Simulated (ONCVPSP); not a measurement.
# An ONCV potential for Se, from input to tests

Do these settings give a usable potential? It is generated, then checked for transferability, scattering, ghosts and hardness.

Program: ONCVPSP 4.0.1.1 (patched build). Reference atom: PBEsol, scalar-relativistic, spherical and spin-unpolarised. All values are calculated.

### 1 Settings

Typed settings, in words:

* element: selenium (Se, Z = 34)
* type: optimised norm-conserving Vanderbilt (ONCV)
* frozen core: [Ar]
* valence charge: 16
* reference configuration: 3d10 4s2 4p4
* partial waves: 4s: rc 1.25 bohr, ncon 4, nbas 9, qcut 5.4 1/bohr, 2 projectors, debl 2.2 Ha; 4p: rc 1.90 bohr, ncon 3, nbas 6, qcut 4.3 1/bohr, 2 projectors, debl 2.9 Ha; 3d: rc 1.10 bohr, ncon 5, nbas 10, qcut 16.1 1/bohr, 2 projectors, debl 1.5 Ha
* local potential: polynomial inside 0.80 bohr (lpopt 3, dvloc0 1 Ha)
* core correction: not asked for

An earlier all-electron run gives the scale for the radii.

All-electron outer shells of the reference configuration (PBEsol, scalar-relativistic, ld1.x):

```
shell  level (eV)  outermost node (bohr)  outermost maximum (bohr)
   3s     -213.09                   0.24                      0.50
   3p     -152.76                   0.21                      0.50
   3d      -53.12                      –                      0.45
   4s      -17.29                   0.70                      1.51
   4p       -6.51                   0.74                      1.80
```

### 2 Generating the potential

Input file Se.dat:

```
# ATOM AND REFERENCE CONFIGURATION
# atsym  z   nc   nv     iexc    psfile
  Se 34.00    5    3  -116133      upf
#
#   n    l    f
    1    0    2.00
    2    0    2.00
    2    1    6.00
    3    0    2.00
    3    1    6.00
    3    2   10.00
    4    0    2.00
    4    1    4.00
#
# PSEUDOPOTENTIAL AND OPTIMIZATION
# lmax
    2
#
#   l,   rc,      ep,       ncon, nbas, qcut
    0    1.25    0.00    4    9    5.40
    1    1.90    0.00    3    6    4.30
    2    1.10    0.00    5   10   16.10
#
# LOCAL POTENTIAL
# lloc, lpopt,  rc(5),   dvloc0
    4    3    0.80    1.00
#
# VANDERBILT-KLEINMAN-BYLANDER PROJECTORs
# l, nproj, debl
    0    2    2.20
    1    2    2.90
    2    2    1.50
#
# MODEL CORE CHARGE
# icmod, fcfact, rcfact
    0    0.00    0.00
#
# LOG DERIVATIVE ANALYSIS
# epsh1, epsh2, depsh
   -3.00    5.00    0.02
#
# OUTPUT GRID
# rlmax, drl
    6.00    0.01
#
# TEST CONFIGURATIONS
# ncnf
    4
# nvcnf
#   n    l    f
    3
    3    2   10.00
    4    0    2.00
    4    1    3.00
#
    3
    3    2   10.00
    4    0    2.00
    4    1    2.00
#
    3
    3    2   10.00
    4    0    2.00
    4    1    1.00
#
    3
    3    2   10.00
    4    0    1.00
    4    1    4.00
#
```

Run with:

```bash
$ oncvpsp.x < Se.dat > Se.out
```

What the program wrote to Se.out (without the consistency checks and plot data):

```text
ONCVPSP  (Optimized Norm-Conservinng Vanderbilt PSeudopotential)
scalar-relativistic version 4.0.1.1, modified

#   n    l    f        energy (Ha)
    1    0    2.00    -4.5919527E+02
    2    0    2.00    -5.9017896E+01
    2    1    6.00    -5.1924328E+01
    3    0    2.00    -7.8309237E+00
    3    1    6.00    -5.6136511E+00
    3    2   10.00    -1.9521133E+00
    4    0    2.00    -6.3547018E-01
    4    1    4.00    -2.3925070E-01

Reference configufation results
  iterations    24
  all-electron total energy (Ha)   -2.42830219D+03

Begin loop to  construct optimized pseudo wave functions
and semi-local pseudopoentials for all angular momenta

   Wellstate for l =  0  n =  5
     eigenvalue =   1.5645
     asymptotic potential =   2.0645
     half-point radius =  2.4636

Calculating optimized projector #   1

 for l=   0

    Fraction of norm inside rc  0.194352
    Optimizing pswf for qcut=   5.41 a_B^-1,  ecut=  14.63 Ha
    Residual kinetic energy error=  1.19D-03 Ha

    Energy error per electron        Cutoff
         Ha          eV             Ha
         0.01000     0.27211        8.01
         0.00100     0.02721       27.18
         0.00010     0.00272      143.86
         0.00001     0.00027      188.59

Calculating optimized projector #   2

 for l=   0

    Fraction of norm inside rc  0.125375
    Optimizing pswf for qcut=   5.41 a_B^-1,  ecut=  14.63 Ha
    Residual kinetic energy error=  2.71D-03 Ha

    Energy error per electron        Cutoff
         Ha          eV             Ha
         0.01000     0.27211       11.96
         0.00100     0.02721       17.34
         0.00010     0.00272      166.66
         0.00001     0.00027      204.68

   Wellstate for l =  1  n =  6
     eigenvalue =   2.6607
     asymptotic potential =   3.1607
     half-point radius =  3.5371

Calculating optimized projector #   1

 for l=   1

    Fraction of norm inside rc  0.389138
    Optimizing pswf for qcut=   4.31 a_B^-1,  ecut=   9.27 Ha
    Residual kinetic energy error=  2.56D-04 Ha

    Energy error per electron        Cutoff
         Ha          eV             Ha
         0.01000     0.27211        2.79
         0.00100     0.02721        6.20
         0.00010     0.00272       17.20
         0.00001     0.00027       40.87

Calculating optimized projector #   2

 for l=   1

    Fraction of norm inside rc  0.123812
    Optimizing pswf for qcut=   4.31 a_B^-1,  ecut=   9.27 Ha
    Residual kinetic energy error=  3.91D-03 Ha

    Energy error per electron        Cutoff
         Ha          eV             Ha
         0.01000     0.27211        7.61
         0.00100     0.02721       11.77
         0.00010     0.00272       36.35
         0.00001     0.00027       44.13

WARNING wellstate: negative energy specified for n= 4 l=  2
WARNING scattering state with energy  0.25000000
WARNING will be used for the first projector

   Wellstate for l =  2  n =  4
     eigenvalue =   0.2500
     asymptotic potential =   0.7500
     half-point radius =  5.8768

Calculating optimized projector #   1

 for l=   2

    Fraction of norm inside rc  0.919287
    Optimizing pswf for qcut=  16.09 a_B^-1,  ecut= 129.46 Ha
    Residual kinetic energy error=  2.19D-06 Ha

    Energy error per electron        Cutoff
         Ha          eV             Ha
         0.01000     0.27211       89.43
         0.00100     0.02721      103.37
         0.00010     0.00272      114.22
         0.00001     0.00027      123.52

Calculating optimized projector #   2

 for l=   2

    Fraction of norm inside rc  0.016170
    Optimizing pswf for qcut=  16.09 a_B^-1,  ecut= 129.46 Ha
    Residual kinetic energy error=  3.71D-07 Ha

    Energy error per electron        Cutoff
         Ha          eV             Ha
         0.01000     0.27211       65.11
         0.00100     0.02721       86.48
         0.00010     0.00272      102.46
         0.00001     0.00027      114.92

Construct Vanderbilt / Kleinmman-Bylander projectors

B matrix Hermiticity error, ll=   0
   1   2    1.9105E-04

  Orthonormal projector coefficients  3.0950E+01  7.0628E+00

B matrix Hermiticity error, ll=   1
   1   2   -1.7472E-04

  Orthonormal projector coefficients  7.9504E+00  8.3831E-01

B matrix Hermiticity error, ll=   2
   1   2    1.9136E-04

  Orthonormal projector coefficients -2.0565E+01 -5.5486E+00

Pseudoatom total energy -126.926942

Diagnostic tests using Vanderbilt-Kleinman-Bylander pseudopotentials
  1 or more projectors used as specified by nproj input data

   l    rcore       rmatch      e in        delta e   norm test  slope test

   0   1.2544648   1.2925531  -0.6354702   0.0000021   1.0000545   1.0000348
run_diag: lschvkbbe ERROR   2   1   0  60  1.56452982E+00  1.35807684E+00
   0   1.2544648   1.2925531   1.5645298  -0.2064530   0.1082867   0.1305217

   1   1.9068527   1.9647489  -0.2392507   0.0000221   1.0000473   1.0004744
   1   1.9068527   1.9647489   2.6607493   0.0000362   1.0002602   1.0002602

   2   1.1063713   1.1399631  -1.9521133  -0.0000154   1.0002547   1.0002830
   2   1.1063713   1.1399631   0.2500000   0.0000299   1.0004013   1.0004013

 Testing for bound ghosts
   n   l    E NL Schr. Eq   E Basis Diag.   E Cutoff

       0                       -4.261268    219.80  WARNING - GHOST(-)
   1   0       -0.635468       -0.608988    219.80

   2   1       -0.239229       -0.233496     42.12

   3   2       -1.952129       -1.951994    453.74

 Testing for highly-localized positive-energy ghosts
       l    <radius>/rc     E Basis Diag.   E Cutoff

       0        0.377891       33.143669    219.80  WARNING - GHOST(+)

       1        0.608258        5.390217     42.12  WARNING - GHOST(+)

Test configuration 0

   n   l     f        eae           eps        diff
   1   0  2.0000 -459.19527451
   2   0  2.0000  -59.01789627
   2   1  6.0000  -51.92432822
   3   0  2.0000   -7.83092369
   3   1  6.0000   -5.61365113
   3   2 10.0000   -1.95211331   -1.95212868   -1.54D-05
   4   0  2.0000   -0.63547018   -0.63546809    2.09D-06
   4   1  4.0000   -0.23925070   -0.23922860    2.21D-05

    Total energies and differences
      AE_ref= -2.42830219D+03  AE_tst= -2.42830219D+03  dif=  0.00D+00
      PS_ref= -1.26926942D+02  PS_tst= -1.26926942D+02  dif= -5.40D-13
      PSP excitation error=  5.40D-13

Test configuration 1

   n   l     f        eae           eps        diff
   1   0  2.0000 -459.58638649
   2   0  2.0000  -59.40586824
   2   1  6.0000  -52.31271640
   3   0  2.0000   -8.21718438
   3   1  6.0000   -5.99983704
   3   2 10.0000   -2.33761893   -2.33626166    1.36D-03
   4   0  2.0000   -0.98769296   -0.98771149   -1.85D-05
   4   1  3.0000   -0.56660317   -0.56667679   -7.36D-05

    Total energies and differences
      AE_ref= -2.42830219D+03  AE_tst= -2.42790346D+03  dif=  3.99D-01
      PS_ref= -1.26926942D+02  PS_tst= -1.26528143D+02  dif=  3.99D-01
      PSP excitation error= -7.55D-05

Test configuration 2

   n   l     f        eae           eps        diff
   1   0  2.0000 -460.04667676
   2   0  2.0000  -59.85982785
   2   1  6.0000  -52.76748483
   3   0  2.0000   -8.66754969
   3   1  6.0000   -6.45001095
   3   2 10.0000   -2.78640926   -2.78276888    3.64D-03
   4   0  2.0000   -1.38431836   -1.38448544   -1.67D-04
   4   1  2.0000   -0.93678169   -0.93718852   -4.07D-04

    Total energies and differences
      AE_ref= -2.42830219D+03  AE_tst= -2.42715497D+03  dif=  1.15D+00
      PS_ref= -1.26926942D+02  PS_tst= -1.25779318D+02  dif=  1.15D+00
      PSP excitation error= -4.08D-04

Test configuration 3

   n   l     f        eae           eps        diff
   1   0  2.0000 -460.56606640
   2   0  2.0000  -60.36920882
   2   1  6.0000  -53.27812439
   3   0  2.0000   -9.17108021
   3   1  6.0000   -6.95320328
   3   2 10.0000   -3.28741798   -3.28072174    6.70D-03
   4   0  2.0000   -1.81430489   -1.81481561   -5.11D-04
   4   1  1.0000   -1.33956753   -1.34068432   -1.12D-03

    Total energies and differences
      AE_ref= -2.42830219D+03  AE_tst= -2.42601934D+03  dif=  2.28D+00
      PS_ref= -1.26926942D+02  PS_tst= -1.24642788D+02  dif=  2.28D+00
      PSP excitation error= -1.31D-03

Test configuration 4

   n   l     f        eae           eps        diff
   1   0  2.0000 -459.64754762
   2   0  2.0000  -59.46548056
   2   1  6.0000  -52.37207996
   3   0  2.0000   -8.27778478
   3   1  6.0000   -6.06010694
   3   2 10.0000   -2.39652515   -2.39305800    3.47D-03
   4   0  1.0000   -1.01902401   -1.01845077    5.73D-04
   4   1  4.0000   -0.59172591   -0.59163590    9.00D-05

    Total energies and differences
      AE_ref= -2.42830219D+03  AE_tst= -2.42747926D+03  dif=  8.23D-01
      PS_ref= -1.26926942D+02  PS_tst= -1.26104184D+02  dif=  8.23D-01
      PSP excitation error=  1.64D-04
```

It took 5.9 s on 1 thread of Neoverse-N1, shared host.

The projector energies used in the d channel were -1.952, 0.250 Ha; the program set a typed value aside.

All-electron and pseudo partial waves u(r) = r·R(r), from the program's wave files:

| r (bohr) | 4p AE | 4p PS | 3d AE | 3d PS |
| --- | --- | --- | --- | --- |
| 0.095 | 0.1890 | 0.0046 | 0.1947 | 0.0400 |
| 0.190 | 0.0464 | 0.0183 | 0.6579 | 0.2697 |
| 0.285 | -0.1787 | 0.0409 | 1.0308 | 0.6923 |
| 0.380 | -0.2984 | 0.0722 | 1.2152 | 1.1250 |
| 0.475 | -0.3001 | 0.1114 | 1.2475 | 1.3694 |
| 0.570 | -0.2222 | 0.1575 | 1.1873 | 1.3677 |
| 0.665 | -0.1032 | 0.2091 | 1.0809 | 1.2066 |
| 0.760 | 0.0298 | 0.2647 | 0.9572 | 1.0096 |
| 0.855 | 0.1607 | 0.3224 | 0.8324 | 0.8441 |
| 0.950 | 0.2804 | 0.3807 | 0.7149 | 0.7157 |
| 1.045 | 0.3850 | 0.4380 | 0.6086 | 0.6085 |
| 1.140 | 0.4732 | 0.4931 | 0.5149 | 0.5148 |
| 1.235 | 0.5451 | 0.5446 | 0.4337 | 0.4336 |
| 1.330 | 0.6019 | 0.5914 | 0.3641 | 0.3640 |
| 1.425 | 0.6450 | 0.6321 | 0.3049 | 0.3049 |
| 1.520 | 0.6760 | 0.6653 | 0.2548 | 0.2547 |
| 1.615 | 0.6963 | 0.6899 | 0.2125 | 0.2125 |
| 1.710 | 0.7076 | 0.7050 | 0.1770 | 0.1770 |
| 1.805 | 0.7111 | 0.7106 | 0.1473 | 0.1472 |
| 1.900 | 0.7083 | 0.7083 | 0.1224 | 0.1224 |
| 1.995 | 0.7003 | 0.7003 | 0.1017 | 0.1016 |
| 2.090 | 0.6880 | 0.6880 | 0.0844 | 0.0843 |
| 2.185 | 0.6724 | 0.6724 | 0.0700 | 0.0700 |
| 2.280 | 0.6542 | 0.6542 | 0.0580 | 0.0580 |
| 2.375 | 0.6340 | 0.6340 | 0.0481 | 0.0481 |
| 2.470 | 0.6123 | 0.6123 | 0.0398 | 0.0398 |

### 3 Transferability, from the output's test configurations

The tests as a table, with energies relative to 3d10 4s2 4p4.

```tsv
valence configuration	charge	ΔE all-electron (eV)	error AE − PS (meV)
3d10 4s2 4p3	+1	10.850	-2.1
3d10 4s2 4p2	+2	31.217	-11
3d10 4s2 4p1	+3	62.119	-36
3d10 4s1 4p4	+1	22.393	+4.5
```

### 4 Scattering by logarithmic derivatives

Taken from the files of the generation run. The phase is arctan(r·R′/R) of the radial function R, unwrapped, with energies in Ha. A pole is an energy at which the radial function vanishes at the test radius. The pseudo phase is shifted by a multiple of π to meet the all-electron one at the reference energy. Levels narrower than the energy grid can be missing from the poles. The last column is the largest difference on the grid between −0.5 and +0.5 Ha.

| channel | radius (bohr) | reference (Ha) | poles AE | poles PS | window around the reference with phases within 0.05 rad (Ha) | largest difference near zero (rad) |
| --- | --- | --- | --- | --- | --- | --- |
| s | 1.27 | -0.64 | none | none | the whole range | 0.000 |
| p | 1.93 | -0.24 | 1.44 | 1.44 | below 3.8 | 0.000 |
| d | 1.12 | -1.95 | -1.25 | -1.25 | the whole range | 0.000 |

Phases (rad) along the scan:

| E (Ha) | p AE | p PS | d AE | d PS |
| --- | --- | --- | --- | --- |
| -2.98 | 1.255 | 1.254 | 0.234 | 0.235 |
| -2.54 | 1.208 | 1.206 | -0.524 | -0.524 |
| -2.10 | 1.135 | 1.134 | -1.125 | -1.125 |
| -1.66 | 1.012 | 1.010 | -1.419 | -1.419 |
| -1.22 | 0.760 | 0.758 | -1.580 | -1.580 |
| -0.78 | 0.149 | 0.148 | -1.687 | -1.687 |
| -0.34 | -0.737 | -0.737 | -1.772 | -1.772 |
| 0.10 | -1.185 | -1.185 | -1.847 | -1.847 |
| 0.54 | -1.382 | -1.382 | -1.923 | -1.923 |
| 0.98 | -1.492 | -1.492 | -2.006 | -2.006 |
| 1.42 | -1.568 | -1.568 | -2.106 | -2.106 |
| 1.86 | -1.631 | -1.631 | -2.232 | -2.232 |
| 2.30 | -1.694 | -1.694 | -2.401 | -2.400 |
| 2.74 | -1.770 | -1.770 | -2.632 | -2.630 |
| 3.18 | -1.883 | -1.884 | -2.936 | -2.933 |
| 3.62 | -2.100 | -2.116 | -3.285 | -3.281 |
| 4.06 | -2.682 | -2.831 | -3.612 | -3.607 |
| 4.50 | -3.735 | -4.003 | -3.868 | -3.863 |
| 4.94 | -4.226 | -4.442 | -4.053 | -4.049 |

### 5 Convergence and ghost test

From the same output: the cutoffs (Ha) at which the residual kinetic energy of the hardest occupied pseudo-wave falls to 1 and 0.1 mHa per electron are 103 Ha and 144 Ha.

The program's own ghost test: GHOST(-) flagged for s at -116.0 eV; GHOST(+) flagged for s at 901.9 eV, p at 146.7 eV.

Cutoff (Ha) at which the first wave of each channel reaches a given error (Ha per electron):

| error | s | p | d |
| --- | --- | --- | --- |
| 1.0e-02 | 8.0 | 2.8 | 89.4 |
| 3.2e-03 | 9.8 | 3.6 | 96.8 |
| 1.0e-03 | 27.2 | 6.2 | 103.4 |
| 3.2e-04 | 114.9 | 9.0 | 109.1 |
| 1.0e-04 | 143.9 | 17.2 | 114.2 |
| 3.2e-05 | 156.0 | 29.4 | 118.9 |
| 1.0e-05 | 188.6 | 40.9 | 123.5 |

### 6 Outcome

```
                                                quantity                      value
  cutoffs for 1 and 0.1 mHa per electron, occupied waves          103 Ha and 144 Ha
                                            bound ghosts            s at -115.96 eV
                                          GHOST(+) flags   s at 902 eV, p at 147 eV
                            largest test error (AE − PS)  -36 meV, for 3d10 4s2 4p1
largest phase difference near zero energy, channels read                  0.000 rad
                 projector energies reset by the program        d: -1.952, 0.250 Ha
```

What this shows: A bound ghost (s) makes it unfit for use: electrons can fall into a state that the atom doesn't have. The worst unpolarised test, 3d10 4s2 4p1, is off by 36 meV on 62.1 eV; by total energies transferability rates as fair. That test lies far up in energy; among those under 40 eV, nearer to bonding, the largest error is 11 meV. By its cutoff, 103 Ha for the looser tolerance, it is very hard. At the looser tolerance the 3d wave is the slowest; 4s needs 27 Ha. Near zero energy the phases of the channels with partial waves agree within 0.001 rad. The program also flags highly localised states, GHOST(+) (s, p). All of this concerns the isolated atom, not yet a solid.
